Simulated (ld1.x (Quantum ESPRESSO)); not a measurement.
**A TM potential for F, from input to tests**

Task: generate the file, and judge it by its errors in other configurations, its logarithmic derivatives, its ghosts and its cutoff.

Program: ld1.x (Quantum ESPRESSO) 7.5. Reference atom: LDA (PW92), scalar-relativistic, spherical and spin-unpolarised. All values are calculated.

### 1 Settings

The settings as typed:

```json
{
  "element": "fluorine (F, Z = 9)",
  "type": "norm-conserving Troullier–Martins (Kleinman–Bylander form)",
  "frozen core": "[He]",
  "valence charge": "7",
  "reference configuration": "2s2 2p5",
  "partial waves": "2s (bound): rc 0.60 bohr; 2p (bound): rc 1.90 bohr",
  "local potential": "the p channel",
  "core correction": "a·sin(br)/r model core inside 0.50 bohr"
}
```

An earlier all-electron run gives the scale for the radii.

All-electron outer shells of the reference configuration (LDA (PW92), scalar-relativistic, ld1.x):

```tsv
shell	level (eV)	outermost node (bohr)	outermost maximum (bohr)
1s	-658.94	–	0.12
2s	-29.65	0.24	0.77
2p	-11.30	–	0.71
```

### 2 Generation

F.in reads:

```
 &input
   title='F', zed=9., rel=1, dft='PW', iswitch=3,
   config='[He] 2s2 2p5',
   nld=2, rlderiv=2.05, eminld=-4.0, emaxld=5.0, deld=0.02
 /
 &inputp
   pseudotype=2, tm=.true., lloc=1,
   nlcc=.true., rcore=0.50,
   file_pseudopw='F.UPF', file_wfcaegen='ae.wfc', file_wfcncgen='nc.wfc', file_beta='beta', file_chi='chi'
 /
2
2S  1  0   2.00   0.00  0.60  0.60  0.0
2P  2  1   5.00   0.00  1.90  1.90  0.0
 &test
   configts(1)='2s2 2p5'
 /
```

On the command line:

```console
$ ld1.x < F.in > F.out
```

The output, F.out (without the banner and most projector matrices):

```text
     Program LD1 v.7.5
     --------------------------- All-electron run ----------------------------

     F
     scalar relativistic calculation

     atomic number is  9.00
     dft =PW   lsd =0 sic =0 latt =0  beta=0.20 tr2=1.0E-14
     Exchange-correlation= PW
                           (   1   4   0   0   0   0   0)
     mesh =1105 r(mesh) =  99.76081 a.u. xmin = -7.00 dx = 0.01250
     1 Ry =  13.60569312 eV, c = 137.03599908

     n l     nl                  e(Ry)          e(Ha)          e(eV)
     1 0     1S 1( 2.00)       -48.4315       -24.2158      -658.9448
     2 0     2S 1( 2.00)        -2.1792        -1.0896       -29.6490
     2 1     2P 1( 5.00)        -0.8302        -0.4151       -11.2953

     final scf error:  5.0E-15 reached in  40 iterations

     Etot =    -198.377594 Ry,     -99.188797 Ha,   -2699.064669 eV

     Ekin =     197.872565 Ry,      98.936283 Ha,    2692.193401 eV
     Encl =    -476.135291 Ry,    -238.067645 Ha,   -6478.150648 eV
     Eh   =      99.142751 Ry,      49.571376 Ha,    1348.905851 eV
     Exc  =     -19.257620 Ry,      -9.628810 Ha,    -262.013274 eV

     normalization and overlap integrals

     s(1S/1S) =  1.000000  <r> =   0.1772  <r2> =    0.0424  r(max) =   0.1154
     s(2S/2S) =  1.000000  <r> =   1.0100  <r2> =    1.2456  r(max) =   0.7713
     s(2P/2P) =  1.000000  <r> =   1.1044  <r2> =    1.6353  r(max) =   0.7066

     ------------------------ End of All-electron run ------------------------

     --------------------- Generating NC pseudopotential ---------------------

      Generating local pot.: lloc=1, matching radius rcloc =   1.9000

      Computing core charge for nlcc:

       r > 0.50 : true rho core
       r < 0.50 : rho core = a sin(br)/r    a=   1.41  b=   5.47

      Integrated core pseudo-charge :   0.16

      Wfc   2S  rcut= 0.593  Using Troullier-Martins method

     ------------------- End of pseudopotential generation -------------------

     [... the all-electron block is printed once more ...]


     Computing logarithmic derivative in   2.05761
     Computing logarithmic derivative in   2.05761
     Computing the partial wave expansion
     R is outside the sphere for l=    0 j= 0.00
       no projector for channel:   1

     ---------------------- Testing the pseudopotential ----------------------

     F
     scalar relativistic calculation

     atomic number is  9.00   valence charge is  7.00
     dft =PW   lsd =0 sic =0 latt =0  beta=0.20 tr2=1.0E-14
     mesh =1105 r(mesh) =  99.76081 xmin = -7.00 dx = 0.01250

     n l     nl             e AE (Ry)        e PS (Ry)    De AE-PS (Ry)
     1 0     2S   1( 2.00)       -2.17916       -2.17919        0.00003
     2 1     2P   1( 5.00)       -0.83019       -0.83019        0.00000

     eps = 5.4E-15  iter = 25

     Etot =    -198.377594 Ry,     -99.188797 Ha,   -2699.064669 eV
     Etotps =   -46.546719 Ry,     -23.273359 Ha,    -633.300370 eV

     Ekin =      28.516958 Ry,      14.258479 Ha,     387.992977 eV
     Encl =    -111.557129 Ry,     -55.778564 Ha,   -1517.812057 eV
     Ehrt =      40.420019 Ry,      20.210009 Ha,     549.942369 eV
     Ecxc =      -8.761593 Ry,      -4.380796 Ha,    -119.207545 eV
     (Ecc =      -0.165448 Ry,      -0.082724 Ha,      -2.251029 eV)
     Epseu=       4.835026 Ry,       2.417513 Ha,      65.783886 eV

     ---------------------- End of pseudopotential test ----------------------
```

Wall time 1.1 s (1 thread of Neoverse-V1, shared host). This counts the later configuration tests of the new file too.

Partial waves on a coarse radial grid (AE all-electron, PS pseudo):

| r (bohr) | 2p AE | 2p PS | 2s AE | 2s PS |
| --- | --- | --- | --- | --- |
| 0.095 | 0.1282 | 0.0352 | -0.4518 | 0.1122 |
| 0.190 | 0.3520 | 0.1354 | -0.2167 | 0.2369 |
| 0.285 | 0.5585 | 0.2857 | 0.1640 | 0.3866 |
| 0.380 | 0.7153 | 0.4633 | 0.5049 | 0.5677 |
| 0.475 | 0.8196 | 0.6422 | 0.7549 | 0.7605 |
| 0.570 | 0.8786 | 0.7978 | 0.9131 | 0.9131 |
| 0.665 | 0.9025 | 0.9119 | 0.9953 | 0.9953 |
| 0.760 | 0.9005 | 0.9758 | 1.0206 | 1.0206 |
| 0.855 | 0.8807 | 0.9907 | 1.0060 | 1.0060 |
| 0.950 | 0.8491 | 0.9656 | 0.9652 | 0.9652 |
| 1.045 | 0.8101 | 0.9134 | 0.9084 | 0.9084 |
| 1.140 | 0.7670 | 0.8470 | 0.8429 | 0.8429 |
| 1.235 | 0.7220 | 0.7766 | 0.7737 | 0.7737 |
| 1.330 | 0.6766 | 0.7094 | 0.7044 | 0.7044 |
| 1.425 | 0.6318 | 0.6487 | 0.6371 | 0.6371 |
| 1.520 | 0.5885 | 0.5955 | 0.5732 | 0.5732 |
| 1.615 | 0.5468 | 0.5490 | 0.5136 | 0.5136 |
| 1.710 | 0.5073 | 0.5077 | 0.4585 | 0.4585 |
| 1.805 | 0.4699 | 0.4699 | 0.4081 | 0.4081 |
| 1.900 | 0.4347 | 0.4347 | 0.3624 | 0.3624 |
| 1.995 | 0.4017 | 0.4017 | 0.3211 | 0.3211 |
| 2.090 | 0.3709 | 0.3709 | 0.2840 | 0.2840 |
| 2.185 | 0.3422 | 0.3422 | 0.2508 | 0.2508 |
| 2.280 | 0.3155 | 0.3155 | 0.2212 | 0.2212 |
| 2.375 | 0.2907 | 0.2907 | 0.1948 | 0.1948 |
| 2.470 | 0.2677 | 0.2677 | 0.1714 | 0.1714 |

[end of part 1 of 2]
